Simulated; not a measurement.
# Monolayer CdI2 (1T type, a generated structure): simulated STM

Aim: relax monolayer CdI2 (1T type, a generated structure), then simulate its STM images at several biases.

Program: an electronic-structure code. Level of theory: DFT PBE+D3(BJ), scalar-relativistic, plane waves, PAW. These are calculated values, not measurements.

**1. The structure to begin with**

It takes space group P-3m1 (No. 164, trigonal). The conventional cell has a = 3.855 Å, b = 3.855 Å, c = 21.270 Å, α = 90.00°, β = 90.00°, γ = 120.00°. Around Cd (site symmetry -3m) lie 6 I at 2.76 Å. I (site symmetry 3m) is surrounded by 3 Cd at 2.76 Å.

As a file:

```xyz
3
Lattice="3.8553 0.0000 0.0000 -1.9277 3.3388 0.0000 0.0000 0.0000 21.2699" Properties=species:S:1:pos:R:3 pbc="T T T"
Cd    0.0000    0.0000   10.6350
I     0.0000    2.2259   12.2699
I     1.9277    1.1129    9.0000
```

Free-standing sheet.

**2. Relaxing the sheet and its cell in the plane**

Contents of input.yaml:

```yaml
crystal:
  lattice:
    - [3.85530624, 0.0, 0.0]
    - [-1.92765312, 3.33879314, 0.0]
    - [0.0, 0.0, 21.2699206131]
  atoms:
    - { symbol: Cd, position: [0.0, 0.0, 0.5] }
    - { symbol: I, position: [0.33333333, 0.66666667, 0.5768672501] }
    - { symbol: I, position: [0.66666667, 0.33333333, 0.4231327499] }
basis:
  ecutwfc: 420.0
  fft_grid_basis: typed
kpoints:
  mp_grid: { grid: [12, 12, 1] }
hamiltonian:
  xc: pbe
  dispersion: d3bj
  pseudopotentials: { kind: paw }
scf:
  occupations: { method: gaussian, width: 0.05 }
output:
  forces: true
  eigenvalues: true
  stress: true
efield:
  axis: 3
  dipole_correction: true
  ramp_width: 0.04
relax:
  adjacent_minimum: "off"
  f_tol: 0.02
  max_steps: 60
  cell: { fix: [c, alpha, beta], stress_tol: 0.05 }
```

Command:

```
> dft run input.yaml --threads 1 --pin off --max-ram 2211MiB --backend cpu --events-out ev --progress --plain --runs-dir out
```

What it wrote:

```text
Warning: RAYON_NUM_THREADS=1 ignored (pool sized by the plan → 1); use --threads N
Engine: dft, aarch64-unknown-linux-gnu
Pseudopotentials: kind: paw
Pseudopotential: Cd, paw, valence charge 20, recommended cutoff 420 eV (normal), Cd.paw
Pseudopotential: I, paw, valence charge 17, recommended cutoff 420 eV (normal), I.paw
Functional definition: PBE
  parameter kappa = 0.804
  parameter beta = 0.06672455060314922
  exchange = pbe_x(kappa = kappa, mu = beta*pi^2/3)
  correlation = pbe_c(beta = beta)
Crystal: 3 atoms, lattice volume = 273.788 Å³
Basis set: ecut = 420 eV, 5387 PW (Γ), exchange–correlation on 54×54×288 points (8 copies of the dense FFT grid, shifted against one another)
Bands: 33, of which v1, the nominal top of the filled ones, is band 27 counted from 1 (26 counted from 0)
Symmetry: 6 space group operations
k-points: 19 of 144 (time reversal used)
Non-local potential: Cd, projectors of the file, l = 0: 3, l = 1: 2, l = 2: 2, l = 3: 1
Non-local potential: I, projectors of the file, l = 0: 2, l = 1: 2, l = 2: 2, l = 3: 2
PAW form: soft (Blöchl's): semilocal exchange-correlation on the pseudo side does not see the compensation charge
PAW one-centre angular grid: Cd, 590 points (default); XC on 64 Gauss nodes
PAW one-centre angular grid: I, 590 points (default); XC on 64 Gauss nodes
Initial density: superposition of atomic densities (neutral atoms: chi_scale 0, normalization atom), corrected by the library's trained network
Initial wavefunctions: pseudopotential atomic-orbital guess
Functional: x = pbe(κ = 0.804, μ = 0.2195149727645171), c = pbe(β = 0.06672455060314922)
SCF iter   1: F=—  HF=-23281.861823 eV  |F-HF|=—  |Δ(HF+E_count)|=         —  Δρ=6.86e-4  dr2=2.71e-3  ethr=1.77e-3  p=0.000 e·Å  D=2.43e-14 V/Å  ΔV_dip=-0.00 eV  dr2_dipole=2.09e-9  V_vac-E_F(+/−)=4.39/4.39 eV  ⟨swp⟩=14.3  Hψ=3800  notcnv=0  defer=4
efield: sawtooth ramp at fractional position 0.9800 (placed from the atoms, in the widest stretch of the axis that holds none; the zero of the levels goes with the place), width 0.0400; the density the first Hamiltonian is built on has a dipole p = 0.000 e·Å; the dipole correction subtracts the counter field D = 2.43e-14 V/Å, which shifts the + side's vacuum level by -0.00 eV against the − side's; the planar-averaged density in the ramp window peaks in size at 1.5e-5 e/Å³
preconditioner: auto → Resta (q_TF=auto, 2.082 Å⁻¹)  ε∞=1.9  [insulator: Δε(μ)=2.341 eV  Ē_g=11.977 eV  σ=0.050 eV  W_gap=1.00  n_scr=56 (ndim 8)  ℏωp=11.4 eV  f_vac=0.678  D(μ)=0.00/eV (n_scr^D=0)  ε∞_Penn≈1.9  vacuum switching on, ρ_ref=1.0e-2 e/Å³]
SCF iter   2: F=—  HF=-23281.863763 eV  |F-HF|=—  |Δ(HF+E_count)|=   1.94e-3  Δρ=4.01e-4  dr2=4.12e-4  ethr=5.01e-6  p=0.000 e·Å  D=1.53e-5 V/Å  ΔV_dip=-0.00 eV  dr2_dipole=3.75e-9  V_vac-E_F(+/−)=4.33/4.33 eV  ⟨swp⟩=3.2  Hψ=1511  notcnv=0  defer=28
SCF iter   3: F=—  HF=-23281.864413 eV  |F-HF|=—  |Δ(HF+E_count)|=   6.50e-4  Δρ=1.56e-4  dr2=4.18e-5  ethr=7.63e-7  p=-0.000 e·Å  D=-1.68e-5 V/Å  ΔV_dip=0.00 eV  dr2_dipole=9.41e-9  V_vac-E_F(+/−)=4.31/4.31 eV  ⟨swp⟩=2.6  Hψ=1191  notcnv=0  defer=28
SCF iter   4: F=—  HF=-23281.864527 eV  |F-HF|=—  |Δ(HF+E_count)|=   1.14e-4  Δρ=4.24e-5  dr2=3.80e-6  ethr=7.74e-8  p=0.000 e·Å  D=1.50e-5 V/Å  ΔV_dip=-0.00 eV  dr2_dipole=7.79e-9  V_vac-E_F(+/−)=4.31/4.31 eV  ⟨swp⟩=2.1  Hψ=1158  notcnv=0  defer=29
SCF iter   5: F=—  HF=-23281.864545 eV  |F-HF|=—  |Δ(HF+E_count)|=   1.80e-5  Δρ=1.39e-5  dr2=6.04e-7  ethr=7.03e-9  p=-0.000 e·Å  D=-2.89e-5 V/Å  ΔV_dip=0.00 eV  dr2_dipole=2.81e-8  V_vac-E_F(+/−)=4.31/4.31 eV  ⟨swp⟩=3.1  Hψ=1308  notcnv=0  defer=29
SCF iter   6: F=—  HF=-23281.864546 eV  |F-HF|=—  |Δ(HF+E_count)|=   1.12e-6  Δρ=4.35e-6  dr2=1.66e-7  ethr=1.85e-10  p=0.000 e·Å  D=3.68e-5 V/Å  ΔV_dip=-0.00 eV  dr2_dipole=4.48e-8  V_vac-E_F(+/−)=4.31/4.31 eV  ⟨swp⟩=17.6  Hψ=3514  notcnv=0
iter 7 did not close the SCF: its close was put off until two iterations running show no level that it waits for move by more than its bar (scf_convergence_deferred on its scf_iter line)
SCF iter   7: F=-23281.864546 eV  HF=-23281.864546 eV  |F-HF|=9.95e-8  |Δ(HF+E_count)|=   6.96e-8  Δρ=2.12e-6  dr2=3.57e-8  ethr=1.85e-10  p=-0.000 e·Å  D=-1.62e-5 V/Å  ΔV_dip=0.00 eV  dr2_dipole=8.70e-9  V_vac-E_F(+/−)=4.31/4.31 eV  ⟨swp⟩=8.8  Hψ=2519  notcnv=0
SCF iter   8: F=-23281.864546 eV  HF=-23281.864546 eV  |F-HF|=2.03e-8  |Δ(HF+E_count)|=   1.10e-7  Δρ=6.83e-7  dr2=2.77e-9  ethr=6.60e-11  p=-0.000 e·Å  D=-4.10e-6 V/Å  ΔV_dip=0.00 eV  dr2_dipole=5.65e-10  V_vac-E_F(+/−)=4.31/4.31 eV  ⟨swp⟩=7.3  Hψ=2434  notcnv=0
SCF 1 converged in 8 iterations: F = -23281.864546 eV  dr2 = 2.77e-9
relax step   1: F+E_penalty+E_count = -23281.86454618 eV  Δ(F+E_penalty+E_count) = +0.000e0 eV  max|allowed force component| = 2.150e0 eV/Å  Δτ_max = 0.0000 Å  P = +4.652 GPa  Ω = 273.788 Å³  fix = [c, alpha, beta]  reactions: c +4.111 GPa  (8 SCF iters, dr2 threshold 1.00e-7 eV, accepted)
[... 18 lines left out ...]
relax step   2: F+E_penalty+E_count = -23282.52414896 eV  Δ(F+E_penalty+E_count) = -6.596e-1 eV  max|allowed force component| = 2.879e-1 eV/Å  Δτ_max = 0.1933 Å  P = +1.602 GPa  Ω = 284.171 Å³  energy of the carried Pulay correction = -7.555e-4 eV  fix = [c, alpha, beta]  reactions: c +0.592 GPa  (8 SCF iters, dr2 threshold 3.00e-7 eV, accepted)
[... 16 lines left out ...]
relax step   3: F+E_penalty+E_count = -23282.73318738 eV  Δ(F+E_penalty+E_count) = -2.090e-1 eV  max|allowed force component| = 1.344e-1 eV/Å  Δτ_max = 0.0602 Å  P = +0.556 GPa  Ω = 311.987 Å³  energy of the carried Pulay correction = -2.620e-3 eV  fix = [c, alpha, beta]  reactions: c +0.244 GPa  (8 SCF iters, dr2 threshold 3.00e-7 eV, accepted)
[... 11 lines left out ...]
relax step   4: F+E_penalty+E_count = -23282.76652454 eV  Δ(F+E_penalty+E_count) = -3.334e-2 eV  max|allowed force component| = 3.483e-2 eV/Å  Δτ_max = 0.0236 Å  P = +0.111 GPa  Ω = 326.673 Å³  energy of the carried Pulay correction = -3.522e-3 eV  fix = [c, alpha, beta]  reactions: c +0.057 GPa  (5 SCF iters, dr2 threshold 3.00e-7 eV, accepted)
[... 11 lines left out ...]
relax step   5: F+E_penalty+E_count = -23282.76772189 eV  Δ(F+E_penalty+E_count) = -1.197e-3 eV  max|allowed force component| = 6.615e-3 eV/Å  Δτ_max = 0.0039 Å  P = +0.009 GPa  Ω = 330.079 Å³  energy of the carried Pulay correction = -3.724e-3 eV  fix = [c, alpha, beta]  reactions: c +0.007 GPa  (5 SCF iters, dr2 threshold 7.58e-8 eV, accepted)
[... 15 lines left out ...]
relax step   6: F+E_penalty+E_count = -23282.77233950 eV  Δ(F+E_penalty+E_count) = -4.618e-3 eV  max|allowed force component| = 6.339e-3 eV/Å  Δτ_max = 0.0000 Å  P = +0.033 GPa  Ω = 330.079 Å³  fix = [c, alpha, beta]  reactions: c +0.008 GPa  stress off target by 4.57e-2 GPa on what of the cell is left free  SCF on the basis re-selected at this cell (its energy is not comparable with the rows above)  (9 SCF iters)
basis re-selected at this cell: Δ(F+E_penalty+E_count) = -4.618e-3 eV, ΔP = +0.024 GPa vs the last step (what re-selecting the basis moved, of the pressure what is left beyond the Pulay correction that the steps carried, after the strain that the cell walked since its last selection, with what the two solves' SCF thresholds leave and, on support functions, any second-order correction that the steps lacked; it is no measure of the basis error at this ecutwfc). The dense FFT grid was sized anew with the basis: this SCF ran on 30×30×144 points, the steps before it on 27×27×144, so part of this shift can come from that change (see relax.cell in the input reference). This SCF's stress stands 4.57e-2 GPa from its target on what of the cell is left free (relax.cell.stress_tol is 5.00e-2 GPa) and its largest allowed force component is 6.34e-3 eV/Å (relax.f_tol is 2.00e-2 eV/Å): within both
SCF converged after 9 iterations
Free energy (F): -23282.772340 eV
Harris-Foulkes:  -23282.772340 eV  (|F-HF|=2.11e-10)
Internal energy: -23282.772340 eV  (E = F + TS)
E sigma→0 (E₀):  -23282.772340 eV
Fermi energy:    -1.001229 eV
Dipole field:    D = 0.000001 V/Å  (p = 0.000001 e·Å, saw-weighted, corrected)
Work function:   Φ+ = 5.0409 eV   Φ− = 5.0409 eV
Levels:          The Fermi level and band energies are counted from a zero that moves with the ramp; work functions are not
--- Per-component energies (eV) ---
  E_band       = -1711.202353
  E_kinetic    = 881.714083
  E_local      = -42263.526746  (includes V_loc(G=0)·N_el)
  E_nonlocal   = -147.259518
  E_hartree    = 20834.925683
  E_xc         = -431.862175
  E_vxc        = -477.433373  (∫ρ·V_xc dr)
  E_paw        = -13716.603750  (= ΣΔE_a)
  E_vpaw       = -1374.547944  (= ΣTr[D̂ρ^β])
  E_aug_tail   = 0.000017  (compensation charges beyond the density's cutoff)
  E_efield     = 0.000000  (sawtooth field / dipole correction)
  E_vefield    = -0.000000  (∫n·V_field dr)
  E_ewald      = 11560.591201
  E_disp       = -0.751134  (pairwise vdW)
  E_smearing   = -0.000000  (= −TS)
  E_closure    = 0.000000  (closes the sum)
  Σ components = -23282.772340   (vs F -23282.772340, Δ=0.00e0)
--- Forces (eV/Å), atoms counted from 1 ---
  atom   1  Cd    -0.00000000     0.00000000    -0.00002056
  atom   2  I      0.00000000     0.00000000     0.00633916
  atom   3  I     -0.00000000    -0.00000000    -0.00631865
  max |Σ_I F_I| component: 4.08e-8 eV/Å
--- Stress (GPa, compression-positive) ---
        0.045699      -0.000000      -0.000000
        0.000000       0.045699       0.000000
       -0.000000       0.000000       0.008409
  P = ⅓ Tr σ = 0.0333 GPa (0.333 kbar)
--- Band table (eV; the first three rows and the last of 19) ---
  k-point 0: bands = ["-103.6638", "-64.7389", "-64.7389", "-64.7303", "-45.9717", "-45.9717", "-45.9717", "-45.9717", "-45.9617", "-45.9617", "-45.9614", "-45.9614", "-45.9575", "-45.9574", "-14.1749", "-13.6965", "-9.7683", "-9.7683", "-9.6536", "-9.5789", "-9.5789", "-5.5670", "-3.1498", "-2.5014", "-2.5014", "-2.2213", "-2.2213", "0.6689", "2.3335", "3.6587", "3.6892", "4.1373", "4.1373"]
[... 3 lines left out ...]
--- Relaxed structure (5 steps of the walk, 5 accepted, 1 SCFs on fresh bases) ---
  F+E_penalty+E_count = -23282.77233950 eV   max|allowed force component| = 6.339e-3 eV/Å   (the final SCF, on the basis selected at the relaxed cell)
  cell:  # Å, volume = 330.0789 Å³
    - [4.233120206131442, 3.04927559601297e-34, 4.4941205830262785e-80]
    - [-2.116560103065721, 3.665989635783049, 5.463669274862266e-81]
    - [2.479429184660559e-79, 1.779564431417248e-79, 21.2699206131]
  atoms:
    - { symbol: Cd, position: [8.444830397766663e-23, 2.4128086852452336e-23, 0.5000001023428616] }
    - { symbol: I, position: [0.33333333333333326, 0.6666666666666665, 0.5818305944852942] }
    - { symbol: I, position: [0.6666666666666666, 0.33333333333333326, 0.4181693031718442] }
```

Wall time 3.5 min (1 thread of Arm Neoverse N1, shared host); peak memory 0.54 GiB.

Step by step:

```
step  E - E(step 1) (eV/cell)  largest force component (eV/Å)
   1                   0.0000                          2.1499
   2                  -0.6596                          0.2879
   3                  -0.8686                          0.1344
   4                  -0.9020                          0.0348
   5                  -0.9032                          0.0066
   6                  -0.9078                          0.0063
```

Step 1 is the start. Step 6 repeats the geometry before it on a plane-wave basis chosen anew for that cell, so its energy need not be comparable with the rows above.


|  | before | after | change |
| --- | --- | --- | --- |
| a (Å) | 3.855 | 4.233 | +9.8 % |
| b (Å) | 3.855 | 4.233 | +9.8 % |
| γ (°) | 120.00 | 120.00 | -0.0 % |
| thickness between outer atoms (Å) | 3.270 | 3.481 | +6.5 % |

A dipole layer in the vacuum cancels the field that periodic copies would set up if the slab's two faces differ.

This gives gap on the mesh 2.44 eV.

**3. The cell for the images**

Clean surface before relaxation. Its planes from the bottom up:

| plane | atoms per cell | height over the lowest (Å) |
| --- | --- | --- |
| 1 | I | 0.00 |
| 2 | Cd | 1.74 |
| 3 | I | 3.48 |

[end of part 1 of 2]
